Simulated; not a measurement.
# C3H10FNOSi: molecular dynamics, part 2 of 2

The plan is to follow the molecule's vibrations and see whether its bonds hold. The start is relaxed first. Runs: 150 steps of 0.5 fs at constant energy, with velocities drawn for 100 K; 150 steps of 0.5 fs under a Nosé-Hoover thermostat, set from 400 K to 1200 K by a schedule. SMILES of the start: CO[Si@H](F)N(C)C.

RKS PBE-D4/6-31G. The steps go on from the part before.

### 8 Run 2

150 steps of 0.5 fs under a Nosé-Hoover thermostat, set from 400 K to 1200 K by a schedule, starting from the last frame of an earlier run, with new velocities.

input.yaml

```yaml
crystal:
  periodic: [false, false, false]
  atoms:
    - { symbol: Si, position_ang: [-0.218862, 0.067156, 0.111866] }
    - { symbol: F, position_ang: [-0.240109, -0.017288, 1.848593] }
    - { symbol: H, position_ang: [1.250521, 0.00206, -0.224986] }
    - { symbol: "N", position_ang: [-0.864175, 1.485823, -0.651392] }
    - { symbol: C, position_ang: [-2.320887, 1.628812, -0.919517] }
    - { symbol: H, position_ang: [-2.808827, 0.630114, -0.77211] }
    - { symbol: H, position_ang: [-2.815701, 2.403312, -0.281769] }
    - { symbol: H, position_ang: [-2.458254, 1.928933, -1.991758] }
    - { symbol: C, position_ang: [-0.072849, 2.660321, -0.958508] }
    - { symbol: H, position_ang: [-0.222229, 2.971459, -2.028874] }
    - { symbol: H, position_ang: [-0.340022, 3.534137, -0.303376] }
    - { symbol: H, position_ang: [1.012558, 2.42155, -0.828764] }
    - { symbol: O, position_ang: [-1.268116, -1.151922, -0.42015] }
    - { symbol: C, position_ang: [-1.509422, -2.418605, 0.28057] }
    - { symbol: H, position_ang: [-1.782349, -2.256133, 1.321734] }
    - { symbol: H, position_ang: [-2.359735, -2.923331, -0.247569] }
    - { symbol: H, position_ang: [-0.620994, -3.065261, 0.24643] }
basis:
  gaussian: { orbitals: "6-31G" }
hamiltonian:
  xc: pbe
  dispersion: d4
md:
  timestep: 0.5
  n_steps: 150
  ensemble: nvt_nose_hoover
  temperature: 400.0
  initial_velocities: maxwell_boltzmann
  seed: 750626
  nose_hoover: { tau: 300.0, chain_length: 1 }
  temperature_schedule:
    - { n_steps: 37, end_temperature: 400.0 }
    - { n_steps: 113, end_temperature: 1200.0 }
```

Run with:

```bash
$ dft run input.yaml --threads 1 --pin off --max-ram 2048MiB --backend cpu --events-out ev --progress --plain --runs-dir out
```

The program printed, shortened:

```text
Warning: RAYON_NUM_THREADS=1 ignored (pool sized by the plan → 1); use --threads N
[...]
Functional definition: PBE
[...]
1237 factors; integrals over basis functions are off by at most 1.6e-4 eV
[...]
mean field -17388.80242528 eV, -639.0267025753 hartree, gradient 3.2e-5 eV, S^2 0.000000; 0 other end points of the search recorded, 0 dependent functions left out
[...]
reference -17388.80245926 eV, -639.0267038243 hartree; 33, 33 occupied and 54, 54 virtual orbitals, 1237 factors
md step     0: t =     0.00 fs  T =   400.0 K (target 400.0 K)  F+E_penalty+E_count = -17389.17715465 eV  E_kin = 0.775560 eV  conserved = -17388.40159466 eV  (27 SCF iters)
[...]
md step    18: t =     9.00 fs  T =   169.0 K (target 400.0 K)  F+E_penalty+E_count = -17388.72636376 eV  E_kin = 0.327594 eV  conserved = -17388.39886904 eV  (28 SCF iters, 3 dispersion substeps)
[...]
md step    36: t =    18.00 fs  T =   257.9 K (target 400.0 K)  F+E_penalty+E_count = -17388.90010136 eV  E_kin = 0.500114 eV  conserved = -17388.40057639 eV  (30 SCF iters, 3 dispersion substeps)
[...]
md step    54: t =    27.00 fs  T =   162.5 K (target 516.8 K)  F+E_penalty+E_count = -17388.71344035 eV  E_kin = 0.315147 eV  conserved = -17388.39971849 eV  (30 SCF iters, 3 dispersion substeps)
[...]
md step    72: t =    36.00 fs  T =   150.6 K (target 644.2 K)  F+E_penalty+E_count = -17388.68860332 eV  E_kin = 0.292083 eV  conserved = -17388.39890308 eV  (30 SCF iters, 3 dispersion substeps)
md step    73: t =    36.50 fs  T =   149.2 K (target 651.3 K)  F+E_penalty+E_count = -17388.68568979 eV  E_kin = 0.289311 eV  conserved = -17388.39882148 eV  (29 SCF iters, 3 dispersion substeps)
md step    74: t =    37.00 fs  T =   155.6 K (target 658.4 K)  F+E_penalty+E_count = -17388.69821925 eV  E_kin = 0.301789 eV  conserved = -17388.39893455 eV  (30 SCF iters, 3 dispersion substeps)
```

### 9 The log goes on: dynamics from the last frame of an earlier run

The log, continued, shortened:

```text
md step    75: t =    37.50 fs  T =   169.0 K (target 665.5 K)  F+E_penalty+E_count = -17388.72440761 eV  E_kin = 0.327762 eV  conserved = -17388.39921751 eV  (30 SCF iters, 3 dispersion substeps)
[...]
md step    94: t =    47.00 fs  T =   204.8 K (target 800.0 K)  F+E_penalty+E_count = -17388.79142759 eV  E_kin = 0.397136 eV  conserved = -17388.39913317 eV  (30 SCF iters, 3 dispersion substeps)
[...]
md step   113: t =    56.50 fs  T =   249.7 K (target 934.5 K)  F+E_penalty+E_count = -17388.87808869 eV  E_kin = 0.484197 eV  conserved = -17388.40107319 eV  (28 SCF iters, 3 dispersion substeps)
[...]
md step   132: t =    66.00 fs  T =   275.7 K (target 1069.0 K)  F+E_penalty+E_count = -17388.92439078 eV  E_kin = 0.534493 eV  conserved = -17388.40048150 eV  (29 SCF iters, 3 dispersion substeps)
[...]
Atom 7 at    -2.415370     1.977710    -1.998269 Å, force     0.310936     0.000750     0.386658 eV/Å
Atom 8 at    -0.148790     2.688158    -0.815310 Å, force     1.711354     0.112709     0.174833 eV/Å
Atom 9 at    -0.357276     3.177652    -1.757766 Å, force    -0.321231     0.056502    -0.883510 eV/Å
Atom 10 at    -0.328761     3.435264    -0.053214 Å, force    -0.184012     0.544860     0.779516 eV/Å
Atom 11 at     0.938845     2.462231    -0.813384 Å, force    -0.066008     0.144994     0.065648 eV/Å
Atom 12 at    -1.241210    -1.242728    -0.494472 Å, force     0.416200     0.287852     0.944063 eV/Å
Atom 13 at    -1.627254    -2.389232     0.355419 Å, force    -1.870465     0.868546    -0.631945 eV/Å
Atom 14 at    -1.850482    -2.127874     1.404864 Å, force     0.084213     0.167514    -0.134086 eV/Å
Atom 15 at    -2.533620    -2.841707    -0.119179 Å, force     0.114123     0.560719     0.266118 eV/Å
Atom 16 at    -0.932251    -3.176547     0.310331 Å, force     1.787880    -1.143427     0.076510 eV/Å
Dipole moment:     0.012597     0.104321    -0.201749 e Å
```

Wall time 13 min (1 thread of Arm Neoverse V2, shared host); peak memory 0.16 GiB.

### 10 What the atoms did

The trajectory, every 11 steps (energies from step 0):

```tsv
time (fs)	T (K)	potential energy change (meV/atom)	conserved energy change (meV/atom)
0.0	400	0.0	0.00
5.5	219	20.7	0.07
11.0	244	17.9	0.02
16.5	251	17.1	0.06
22.0	304	11.0	0.00
27.5	168	26.6	0.09
33.0	195	23.5	0.02
38.5	207	22.3	0.09
44.0	296	12.1	0.01
49.5	177	25.9	0.12
55.0	227	20.1	0.05
60.5	202	23.2	0.13
66.0	276	14.9	0.07
71.5	192	24.6	0.14
75.0	190	24.9	0.12
```

time (fs), T (K) and a bar:
```
      0.0        400 ##############################
      3.5        236 ###########
      6.5        198 ######
     10.0        215 ########
     13.0        205 #######
     16.5        251 ############
     19.5        237 ###########
     23.0        278 ################
     26.0        157 #
     29.5        147 
     32.5        178 ####
     36.0        151 
     39.0        224 #########
     42.5        233 ##########
     45.5        281 ################
     49.0        170 ###
     52.0        181 ####
     55.5        246 ############
     58.5        184 ####
     62.0        251 ############
     65.0        237 ###########
     68.5        267 ##############
     71.5        192 #####
     75.0        190 #####
```

### 11 Positions and forces

Extended XYZ, with forces in eV/Å:

```xyz
17
time_fs=12.5 T=219 dE=0.3527
Si   -0.226    0.082    0.147    0.990    1.441   -1.592
F    -0.205   -0.031    1.798   -0.635   -0.086    2.161
H     1.304    0.174    0.078   -0.284   -0.228   -0.791
N    -0.890    1.494   -0.708    1.028   -0.576    0.592
C    -2.313    1.581   -0.950   -1.385   -0.083    1.092
H    -2.756    0.542   -0.849    0.345    0.892   -0.216
H    -2.851    2.251   -0.174    0.534   -0.567   -0.958
H    -2.516    1.961   -1.963   -0.100    0.090   -0.102
C    -0.055    2.690   -0.946   -0.259    0.185    0.296
H    -0.326    3.143   -1.941    0.177   -0.137    0.651
H    -0.148    3.455   -0.112   -0.166   -0.315   -0.731
H     1.011    2.395   -0.962   -0.073   -0.029   -0.131
O    -1.256   -1.161   -0.371   -0.080   -0.087   -0.629
C    -1.558   -2.416    0.263    0.637   -0.911   -0.492
H    -1.847   -2.252    1.297   -0.206   -0.069    0.601
H    -2.413   -2.846   -0.312    0.530   -0.031    0.325
H    -0.643   -3.106    0.246   -1.054    0.511   -0.077
17
time_fs=25.0 T=175 dE=0.4393
Si   -0.191    0.150    0.125    0.074   -2.734    0.113
F    -0.208   -0.046    1.868    0.193    0.433   -0.755
H     1.226    0.053   -0.475   -0.234    0.025    0.715
N    -0.868    1.469   -0.721   -1.006    1.433   -0.384
C    -2.338    1.548   -0.976   -0.313    0.261    1.595
H    -2.748    0.500   -1.017    0.290    0.780    0.320
H    -2.881    2.202   -0.166    0.653   -1.092   -1.081
H    -2.540    2.013   -1.938    0.148    0.302   -0.538
C    -0.047    2.689   -0.915   -1.109    0.885   -0.375
H    -0.429    3.279   -1.801    0.208   -0.625    0.386
H    -0.112    3.428   -0.062    0.219   -0.611   -0.280
H     0.990    2.411   -1.135    0.241    0.005    0.190
O    -1.256   -1.183   -0.372    0.269    0.503    0.230
C    -1.608   -2.433    0.274    1.411   -1.513   -0.576
H    -1.937   -2.353    1.321    0.170    0.265    0.119
H    -2.419   -2.897   -0.313   -0.153    0.307   -0.040
H    -0.742   -3.229    0.195   -1.063    1.375    0.362
17
time_fs=37.5 T=169 dE=0.4527
Si   -0.173    0.112    0.100   -0.638   -0.558    0.782
F    -0.202   -0.033    1.899    0.193    0.405   -1.583
H     1.252   -0.057   -0.402   -0.065    0.214    0.343
N    -0.897    1.513   -0.730    0.651   -1.423    1.069
C    -2.322    1.554   -0.994   -1.001    0.586    1.355
H    -2.685    0.517   -1.050   -0.051    0.024   -0.189
H    -2.971    2.085   -0.169    1.002   -0.494   -1.153
H    -2.445    2.073   -1.948   -0.437    0.133   -0.307
C    -0.088    2.698   -0.905    0.137    0.572    0.175
H    -0.505    3.273   -1.764    0.269    0.152    0.423
H    -0.012    3.301    0.036   -0.313    0.277   -0.538
H     0.949    2.416   -1.144    0.170   -0.089   -0.206
O    -1.232   -1.161   -0.367   -0.388   -0.944   -0.118
C    -1.636   -2.461    0.270    2.056    1.179    1.031
H    -1.913   -2.225    1.333    0.056   -0.377   -0.509
H    -2.510   -2.786   -0.288   -0.022   -0.465   -0.259
H    -0.718   -3.182    0.296   -1.616    0.810   -0.316
17
time_fs=50.0 T=185 dE=0.4232
Si   -0.183    0.041    0.115   -0.246    1.644    0.193
F    -0.186    0.010    1.824   -0.465   -0.070    0.453
H     1.294    0.051    0.013    0.482   -0.155   -0.759
N    -0.885    1.477   -0.666    0.077    0.574   -0.598
C    -2.328    1.566   -1.015   -0.129    0.952    1.031
H    -2.716    0.568   -1.156   -0.308   -0.697    0.242
H    -2.906    2.118   -0.191    0.391   -0.614   -0.819
H    -2.536    2.097   -1.970    0.526    0.082    0.173
C    -0.101    2.736   -0.890    0.023   -0.582    0.214
H    -0.511    3.353   -1.699   -0.328   -0.339   -0.451
H    -0.088    3.438   -0.035    0.102   -0.287    0.372
H     0.930    2.470   -1.185    0.070    0.093    0.223
O    -1.231   -1.197   -0.374    0.245    1.017   -0.799
C    -1.617   -2.359    0.281   -0.242   -2.903    0.893
H    -1.942   -2.258    1.365    0.448    0.167   -0.899
H    -2.444   -2.810   -0.290   -0.436    0.279    0.057
H    -0.840   -3.189    0.191   -0.211    0.839    0.474
17
time_fs=62.5 T=256 dE=0.2888
Si   -0.185    0.044    0.124    0.331    0.660   -1.901
F    -0.197    0.050    1.784   -0.059   -0.212    1.701
H     1.265   -0.005   -0.296    0.035   -0.133    0.141
N    -0.854    1.462   -0.630   -0.916   -0.031   -0.046
C    -2.313    1.560   -0.996    1.295    0.978   -0.150
H    -2.755    0.580   -1.100   -0.052   -0.614   -0.227
H    -2.914    2.137   -0.267    0.110    0.130    0.104
H    -2.289    2.130   -1.963   -0.583   -0.465    0.292
C    -0.122    2.719   -0.857    0.336   -1.077    0.331
H    -0.589    3.138   -1.735   -0.014    0.832   -0.662
H    -0.206    3.386   -0.001   -0.100    0.602    0.295
H     0.958    2.562   -1.059   -0.198   -0.187    0.042
O    -1.224   -1.189   -0.439   -0.411   -1.009    0.077
C    -1.635   -2.413    0.309   -0.410    1.939    0.894
H    -1.848   -2.092    1.375   -0.034   -0.472   -0.682
H    -2.576   -2.754   -0.167    0.541   -0.233    0.081
H    -0.805   -3.109    0.340    0.129   -0.709   -0.292
17
time_fs=75.0 T=190 dE=0.4230
Si   -0.171    0.072    0.060   -0.437   -1.717    0.606
F    -0.214    0.075    1.842    0.242   -0.156   -1.341
H     1.226   -0.195   -0.502   -0.110    0.341    0.541
N    -0.886    1.477   -0.622    1.262    0.177   -0.323
C    -2.243    1.565   -0.968   -1.762   -1.243   -1.577
H    -2.654    0.540   -1.001   -0.207    0.097    0.132
H    -2.799    2.150   -0.274   -0.971    0.900    0.919
H    -2.415    1.978   -1.998    0.311    0.001    0.387
C    -0.149    2.688   -0.815    1.711    0.113    0.175
H    -0.357    3.178   -1.758   -0.321    0.057   -0.883
H    -0.329    3.435   -0.053   -0.184    0.545    0.779
H     0.939    2.462   -0.813   -0.066    0.145    0.066
O    -1.241   -1.243   -0.494    0.416    0.288    0.944
C    -1.627   -2.389    0.355   -1.871    0.869   -0.632
H    -1.851   -2.128    1.405    0.084    0.168   -0.134
H    -2.534   -2.842   -0.119    0.114    0.561    0.266
H    -0.932   -3.176    0.310    1.788   -1.143    0.076
```

Reading of run 2. Under a schedule from 400 to 1200 K over 75 fs, the atoms average 217 K over the last tenth of the run. Such a rate, of order 10^16 K/s, is far beyond any furnace or quench, and the atoms lag the set-point. The conserved energy strays from its start by at most 0.18 meV/atom, 0.7 % of the mean kinetic energy, which is good for a step of 0.5 fs. No bond forms or breaks.

### 12 Summary of results

This closing draws on all 2 parts.

```
                                     quantity                                    value
                      relaxation of the start                 23 moves, 0.626 eV lower
                                run 1: length                      150 steps of 0.5 fs
      run 1: temperature, first and last step                             100 and 56 K
              run 1: temperature, second half               mean 49 K, from 34 to 69 K
         run 1: potential energy, second half   +6 meV/atom from this run's first step
    run 1: largest change of the total energy                            0.04 meV/atom
                run 1: bonds formed or broken                                        0
                                run 2: length                      150 steps of 0.5 fs
      run 2: temperature, first and last step                            400 and 190 K
              run 2: temperature, second half            mean 222 K, from 163 to 303 K
         run 2: potential energy, second half  +21 meV/atom from this run's first step
run 2: largest change of the conserved energy                            0.18 meV/atom
                run 2: bonds formed or broken                                        0
```

What this shows: Mean temperatures of the second halves: 49 K, 222 K. No bond formed or broke in any run. 75 fs on 17 atoms is far too short and small for converged averages. The nuclei move classically, without zero-point motion, which matters most for hydrogen. In so small a basis the energies are only a sketch.
